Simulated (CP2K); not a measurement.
# C2H10N2Si (SMILES CNC[SiH2]N): PM3

Aim: the energy difference between two shapes of C2H10N2Si at PM3, from 2 runs. 

The calculation is run with CP2K 2026.2.

1 further run of the same task is left out (set aside as unsound or not needed).

### Step 1. The system as given

C2H10N2Si has 15 atoms, charge 0, and is taken as a singlet. SMILES: `CNC[SiH2]N`. Geometry: a rough force-field guess. This is one conformer, not always the lowest.

Bond lengths: C1–N2 1.418 Å, N2–C3 1.453 Å, C3–Si4 1.872 Å, Si4–N5 1.718 Å, C1–H6 1.173 Å, C1–H7 1.075 Å, C1–H8 1.070 Å, N2–H9 0.987 Å, C3–H10 1.124 Å, C3–H11 1.118 Å, Si4–H12 1.528 Å, Si4–H13 1.369 Å, N5–H14 1.005 Å, N5–H15 1.014 Å. Some angles: C1–N2–C3 110.7°, N2–C3–Si4 117.9°, C3–Si4–N5 110.7°, C1–N2–H9 113.1°, C3–N2–H9 111.9°, N2–C1–H6 107.4°, N2–C1–H7 113.6°, N2–C1–H8 112.9°, N2–C3–H10 111.6°, N2–C3–H11 106.7°.

### Step 2. A single-point energy at PM3

job.inp reads:

```
&force_eval
  method QS
  &dft
    &qs
      method PM3
      eps_default 1.0E-10
      &se
        &coulomb
          cutoff [angstrom] 50
          rc_range [angstrom] 0
        &end
        &exchange
          cutoff [angstrom] 50
          rc_range [angstrom] 0
        &end
      &end
    &end
    &poisson
      periodic NONE
      poisson_solver ANALYTIC
    &end
    &scf
      scf_guess ATOMIC
      eps_scf 1.0E-07
      max_scf 30
      &ot
        minimizer DIIS
        preconditioner FULL_SINGLE_INVERSE
      &end
      &outer_scf
        eps_scf 1.0E-07
        max_scf 10
      &end
    &end
    &print
      &moments
        periodic F
        reference COM
        max_moment 1
      &end
      &mo_cubes
        nlumo 1
        nhomo -1
        write_cube F
      &end
      &hirshfeld OFF
      &end
    &end
  &end
  &subsys
    &cell
      abc 11.9 12 12.2
      periodic NONE
    &end
    &coord
      UNIT bohr
      C     -2.6900251     1.6064562     1.8630810
      N     -0.1579811     2.1641144     1.1875039
      C      1.4397823    -0.0438416     1.5136706
      Si     1.4821122    -2.4530535    -1.0754431
      N      1.0898051    -1.0348140    -3.9693697
      H     -3.8529626     3.4837101     1.6799665
      H     -2.9105562     1.0404832     3.8023179
      H     -3.5901017     0.3426073     0.5672958
      H      0.0007559     2.8926038    -0.5230762
      H      1.1652051    -0.9329578     3.4236168
      H      3.4296639     0.6578137     1.6304557
      H     -0.9191628    -4.0283292    -0.7710083
      H      3.5557087    -3.9982825    -1.1553786
      H      2.4710059     0.2596484    -4.1228155
      H     -0.5544456    -0.0517785    -3.9952590
    &end
    &topology
      &center_coordinates
      &end
    &end
  &end
&end
&global
  project_name job
  run_type ENERGY
  print_level MEDIUM
&end
```

Started as:

```console
$ OMP_NUM_THREADS=1 cp2k.psmp -i job.inp -o job.out
```

The program printed:

```text
CP2K| version string:                                       CP2K version 2026.2
[...]
 GLOBAL| Method name                                                        CP2K
[...]
 GLOBAL| Run type                                                         ENERGY
[...]
                             - Atoms:                                         15
[...]
                             - Spherical basis functions:                     30
[...]
 Number of electrons:                                                         32
[...]
     1 OT DIIS     0.80E-01    0.0     0.25346409       -22.2153879881 -2.22E+01
[...]
    22 OT DIIS     0.80E-01    0.0     0.00000008       -28.9690475554 -8.17E-13
  *** SCF run converged in    22 steps ***
  Core-core repulsion energy [eV]:                           2420.76796852922007
  Core Hamiltonian energy [eV]:                             -1182.33681497896669
  Two-electron integral energy [eV]:                        -4053.43805307828052
  Electronic energy [eV]:                                   -3209.05584151810672
  Total energy [eV]:                                         -788.28787298888687
  Atomic reference energy [eV]:                               788.12387684113867
  Heat of formation [kcal/mol]:                                -3.78184130902865
[...]
 SE_DIPOLE| Moment [Debye]          0.22837160      -0.43932605      -0.22779634
 SE_DIPOLE| Derivative [a.u.]       0.00000000       0.00000000       0.00000000
 *** WARNING in qs_scf_post_se.F:140 :: Printing of MO cube files not ***
 *** implemented for Semi-Empirical method.                           ***
 ENERGY| Total FORCE_EVAL ( QS ) energy [hartree]            -28.969047555402341
[...]
```

Run time: 1.4 s. Hardware: 1 thread of Intel Xeon 6975P-C (Granite Rapids), shared host; peak memory 0.18 GiB.

### Step 3. The distorted shape, same level

mol.inp reads:

```
&GLOBAL
 PROJECT mol
 RUN_TYPE ENERGY
 PRINT_LEVEL MEDIUM
&END GLOBAL

&FORCE_EVAL
 METHOD QS
 &DFT
  &QS
   METHOD PM3
   EPS_DEFAULT 1.0E-10
   &SE
    &COULOMB
     CUTOFF [angstrom] 50
     RC_RANGE [angstrom] 0
    &END COULOMB
    &EXCHANGE
     CUTOFF [angstrom] 50
     RC_RANGE [angstrom] 0
    &END EXCHANGE
   &END SE
  &END QS
  &POISSON
   PERIODIC NONE
   POISSON_SOLVER ANALYTIC
  &END POISSON
  &SCF
   SCF_GUESS ATOMIC
   EPS_SCF 1.0E-07
   MAX_SCF 30
   &OT
    MINIMIZER DIIS
    PRECONDITIONER FULL_SINGLE_INVERSE
   &END OT
   &OUTER_SCF
    EPS_SCF 1.0E-07
    MAX_SCF 10
   &END OUTER_SCF
  &END SCF
  &PRINT
   &MOMENTS
    PERIODIC F
    REFERENCE COM
    MAX_MOMENT 1
   &END MOMENTS
   &MO_CUBES
    NLUMO 1
    NHOMO -1
    WRITE_CUBE F
   &END MO_CUBES
   &HIRSHFELD OFF
   &END HIRSHFELD
  &END PRINT
 &END DFT
 &SUBSYS
  &CELL
   ABC 12 12 12.2
   PERIODIC NONE
  &END CELL
  &COORD
   UNIT bohr
   C     -2.6938310     1.4078214     1.8814076
   N      0.1633838     2.4608769     1.3025448
   C      1.3934633    -0.0694172     1.7133920
   Si     1.5483565    -2.5165672    -1.0547563
   N      1.0326163    -1.0813807    -4.0297994
   H     -3.9465645     3.3405671     1.5353798
   H     -3.0758014     1.0893459     3.8333416
   H     -3.9150892     0.2163585     0.4203431
   H     -0.1422038     2.8833762    -0.5401385
   H      1.1486587    -1.0677179     3.1973807
   H      3.1897557     0.7460488     1.7242504
   H     -0.6883214    -4.1970345    -0.8188901
   H      3.5951000    -3.8292617    -0.9374364
   H      2.3774304     0.6036125    -3.9596036
   H     -0.5476521    -0.1129886    -3.5907310
  &END COORD
  &TOPOLOGY
   &CENTER_COORDINATES
   &END CENTER_COORDINATES
  &END TOPOLOGY
 &END SUBSYS
&END FORCE_EVAL
```

Started as:

```console
$ OMP_NUM_THREADS=1 cp2k.psmp mol.inp > mol.out
```

The program printed:

```text
CP2K| version string:                                       CP2K version 2026.2
[...]
 GLOBAL| Method name                                                        CP2K
[...]
 GLOBAL| Run type                                                         ENERGY
[...]
                             - Atoms:                                         15
[...]
                             - Spherical basis functions:                     30
[...]
 Number of electrons:                                                         32
[...]
     1 OT DIIS     0.80E-01    0.0     0.25195928       -22.3309494150 -2.23E+01
[...]
    20 OT DIIS     0.80E-01    0.0     0.00000005       -28.8711839048 -3.75E-12
  *** SCF run converged in    20 steps ***
  Core-core repulsion energy [eV]:                           2383.97161421269220
  Core Hamiltonian energy [eV]:                             -1174.76363494987550
  Two-electron integral energy [eV]:                        -3989.66569378028998
  Electronic energy [eV]:                                   -3169.59648184002026
  Total energy [eV]:                                         -785.62486762732806
  Atomic reference energy [eV]:                               788.12387684113867
  Heat of formation [kcal/mol]:                                57.62852607333297
[...]
 SE_DIPOLE| Moment [Debye]          0.32658923       0.06466345      -0.22430160
 SE_DIPOLE| Derivative [a.u.]       0.00000000       0.00000000       0.00000000
 *** WARNING in qs_scf_post_se.F:140 :: Printing of MO cube files not ***
 *** implemented for Semi-Empirical method.                           ***
 ENERGY| Total FORCE_EVAL ( QS ) energy [hartree]            -28.871183904821514
[...]
```

It took 1.5 s on 1 thread of Intel Xeon 6975P-C (Granite Rapids), shared host; peak memory 0.19 GiB.

### Step 4. What came out

At PM3:

```
                              quantity          value
             first shape: total energy   -28.96905 Eh
            first shape: dipole moment         0.55 D
        first shape: heat of formation  -3.8 kcal/mol
         distorted shape: total energy   -28.87118 Eh
        distorted shape: dipole moment         0.40 D
    distorted shape: heat of formation  57.6 kcal/mol
energy change with the atoms displaced       2.663 eV
```

In words: With the atoms displaced the energy rises by 2.66 eV (257 kJ/mol). The first shape isn't relaxed at this level, so the change isn't measured from a minimum.
